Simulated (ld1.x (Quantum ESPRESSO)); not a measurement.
# Pseudopotential generation for nickel: RRKJ, LDA (PW92)

Do these settings give a usable potential? It is generated, then checked for transferability, scattering, ghosts and hardness.

Method: ld1.x (Quantum ESPRESSO) 7.5, LDA (PW92), scalar-relativistic.

### Step 1. The design

Typed settings, in words:

```json
{
 "element": "nickel (Ni, Z = 28)",
 "type": "norm-conserving RRKJ (Kleinman–Bylander form)",
 "frozen core": "[Ne]",
 "valence charge": "18",
 "reference configuration": "3s2 3p6 3d8 4s2 4p0",
 "partial waves": "3s (bound): rc 1.10 bohr; 3p (bound): rc 1.15 bohr; 3d (bound): rc 1.00 bohr",
 "occupied shells without a wave": "4s",
 "local potential": "all-electron potential smoothed inside 0.75 bohr (lloc = -1)",
 "core correction": "not asked for"
}
```

An earlier all-electron run gives the scale for the radii.

All-electron outer shells of the reference configuration (LDA (PW92), scalar-relativistic, ld1.x):

```tsv
shell	level (eV)	outermost node (bohr)	outermost maximum (bohr)
2s	-979.83	0.07	0.21
2p	-844.15	–	0.16
3s	-110.50	0.30	0.64
3p	-71.26	0.27	0.65
3d	-9.14	–	0.63
4s	-5.86	0.92	2.21
4p	-1.34	1.00	3.14
```

### Step 2. Generation

Ni.in

```
 &input
   title='Ni', zed=28., rel=1, dft='PW', iswitch=3,
   config='[Ar] 3d8 4s2 4p0',
   nld=3, rlderiv=1.25, eminld=-10.0, emaxld=5.0, deld=0.04
 /
 &inputp
   pseudotype=2, tm=.false., lloc=-1, rcloc=0.75,
   nlcc=.false.,
   file_pseudopw='Ni.UPF', file_wfcaegen='ae.wfc', file_wfcncgen='nc.wfc', file_beta='beta', file_chi='chi'
 /
3
3S  1  0   2.00   0.00  1.10  1.10  0.0
3P  2  1   6.00   0.00  1.15  1.15  0.0
3D  3  2   8.00   0.00  1.00  1.00  0.0
 &test
   configts(1)='3s2 3p6 3d8 4s2 4p0'
 /
```

Started as:

```sh
$ ld1.x < Ni.in > Ni.out
```

Output in Ni.out (without the banner and most projector matrices):

```text
     Program LD1 v.7.5
     --------------------------- All-electron run ----------------------------

     Ni
     scalar relativistic calculation

     atomic number is 28.00
     dft =PW   lsd =0 sic =0 latt =0  beta=0.20 tr2=1.0E-14
     Exchange-correlation= PW
                           (   1   4   0   0   0   0   0)
     mesh =1195 r(mesh) =  98.77016 a.u. xmin = -7.00 dx = 0.01250
     1 Ry =  13.60569312 eV, c = 137.03599908

     n l     nl                  e(Ry)          e(Ha)          e(eV)
     1 0     1S 1( 2.00)      -602.3299      -301.1649     -8195.1153
     2 0     2S 1( 2.00)       -72.0161       -36.0081      -979.8293
     2 1     2P 1( 6.00)       -62.0442       -31.0221      -844.1544
     3 0     3S 1( 2.00)        -8.1217        -4.0608      -110.5009
     3 1     3P 1( 6.00)        -5.2375        -2.6187       -71.2598
     3 2     3D 1( 8.00)        -0.6718        -0.3359        -9.1403
     4 0     4S 1( 2.00)        -0.4307        -0.2153        -5.8596
     4 1     4P 1( 0.00)        -0.0983        -0.0492        -1.3374

     final scf error:  6.5E-15 reached in  34 iterations

     Etot =   -3036.119779 Ry,   -1518.059890 Ha,  -41308.514003 eV

     Ekin =    3076.951429 Ry,    1538.475714 Ha,   41864.056897 eV
     Encl =   -7292.255387 Ry,   -3646.127694 Ha,  -99216.188971 eV
     Eh   =    1300.594402 Ry,     650.297201 Ha,   17695.488315 eV
     Exc  =    -121.410223 Ry,     -60.705112 Ha,   -1651.870243 eV

     normalization and overlap integrals

     s(1S/1S) =  1.000000  <r> =   0.0542  <r2> =    0.0039  r(max) =   0.0353
     s(2S/2S) =  1.000000  <r> =   0.2454  <r2> =    0.0711  r(max) =   0.2055
     s(2P/2P) =  1.000000  <r> =   0.2155  <r2> =    0.0570  r(max) =   0.1641
     s(3S/3S) =  1.000000  <r> =   0.7415  <r2> =    0.6357  r(max) =   0.6410
     s(3P/3P) =  1.000000  <r> =   0.7794  <r2> =    0.7184  r(max) =   0.6491
     s(3D/3D) =  1.000000  <r> =   1.0110  <r2> =    1.3883  r(max) =   0.6252
     s(4S/4S) =  1.000000  <r> =   2.7829  <r2> =    9.0566  r(max) =   2.2096
     s(4P/4P) =  1.000000  <r> =   4.2187  <r2> =   21.6092  r(max) =   3.1355

     ------------------------ End of All-electron run ------------------------

     --------------------- Generating NC pseudopotential ---------------------

      Generating local potential from pseudized AE potential:
      Matching radius rcloc =   0.7500

      Local pseudo, rcloc= 0.754 Estimated cut-off energy=    43.36 Ry

      Wfc   3S  rcut= 1.097  Estimated cut-off energy=      109.69 Ry
      This function has    0 nodes for 0 < r <    1.097

      Wfc   3P  rcut= 1.153  Estimated cut-off energy=      136.46 Ry
      This function has    0 nodes for 0 < r <    1.153

      Wfc   3D  rcut= 0.993  Estimated cut-off energy=      235.94 Ry
      This function has    0 nodes for 0 < r <    0.993

     ------------------- End of pseudopotential generation -------------------

     [... the all-electron block is printed once more ...]


     Computing logarithmic derivative in   1.25115
     Computing logarithmic derivative in   1.25115
     Computing the partial wave expansion
     R is outside the sphere for l=    0 j= 0.00
     R is outside the sphere for l=    1 j= 0.00
     R is outside the sphere for l=    2 j= 0.00

     ---------------------- Testing the pseudopotential ----------------------

     Ni
     scalar relativistic calculation

     atomic number is 28.00   valence charge is 18.00
     dft =PW   lsd =0 sic =0 latt =0  beta=0.20 tr2=1.0E-14
     mesh =1195 r(mesh) =  98.77016 xmin = -7.00 dx = 0.01250

     n l     nl             e AE (Ry)        e PS (Ry)    De AE-PS (Ry)
     1 0     3S   1( 2.00)       -8.12167       -8.12166       -0.00001
     2 1     3P   1( 6.00)       -5.23750       -5.23750        0.00000
     3 2     3D   1( 8.00)       -0.67180       -0.67181        0.00001
     2 0     4S   1( 2.00)       -0.43067       -0.45858        0.02791  !
     3 1     4P   1( 0.00)       -0.09830       -0.09890        0.00060

     eps = 1.8E-15  iter = 15

     Etot =   -3036.119779 Ry,   -1518.059890 Ha,  -41308.514003 eV
     Etotps =  -339.087201 Ry,    -169.543600 Ha,   -4613.516397 eV

     Ekin =     189.358843 Ry,      94.679422 Ha,    2576.358314 eV
     Encl =    -807.891147 Ry,    -403.945573 Ha,  -10991.919017 eV
     Ehrt =     295.391032 Ry,     147.695516 Ha,    4018.999737 eV
     Ecxc =     -32.454686 Ry,     -16.227343 Ha,    -441.568501 eV
     Epseu=      16.508756 Ry,       8.254378 Ha,     224.613071 eV

     ---------------------- End of pseudopotential test ----------------------
```

It took 2.4 s on 1 thread of Intel Xeon 6975P-C, shared host. (Generation and the later configuration tests together.)

All-electron and pseudo partial waves u(r) = r·R(r), from the program's wave files:

| r (bohr) | 3s AE | 3s PS |
| --- | --- | --- |
| 0.057 | 0.1675 | 0.1175 |
| 0.115 | -0.4889 | 0.2405 |
| 0.172 | -0.6933 | 0.3669 |
| 0.230 | -0.4912 | 0.5016 |
| 0.288 | -0.0935 | 0.6404 |
| 0.345 | 0.3281 | 0.7765 |
| 0.402 | 0.6948 | 0.9061 |
| 0.460 | 0.9767 | 1.0238 |
| 0.518 | 1.1625 | 1.1197 |
| 0.575 | 1.2622 | 1.1863 |
| 0.632 | 1.2961 | 1.2217 |
| 0.690 | 1.2801 | 1.2244 |
| 0.747 | 1.2298 | 1.1960 |
| 0.805 | 1.1559 | 1.1402 |
| 0.862 | 1.0704 | 1.0656 |
| 0.920 | 0.9773 | 0.9772 |
| 0.977 | 0.8848 | 0.8855 |
| 1.035 | 0.7931 | 0.7933 |
| 1.092 | 0.7075 | 0.7075 |
| 1.150 | 0.6264 | 0.6264 |
| 1.208 | 0.5519 | 0.5519 |
| 1.265 | 0.4854 | 0.4854 |
| 1.322 | 0.4255 | 0.4255 |
| 1.380 | 0.3711 | 0.3711 |
| 1.438 | 0.3228 | 0.3228 |
| 1.495 | 0.2808 | 0.2808 |

(Continued in part 2 of 2.)
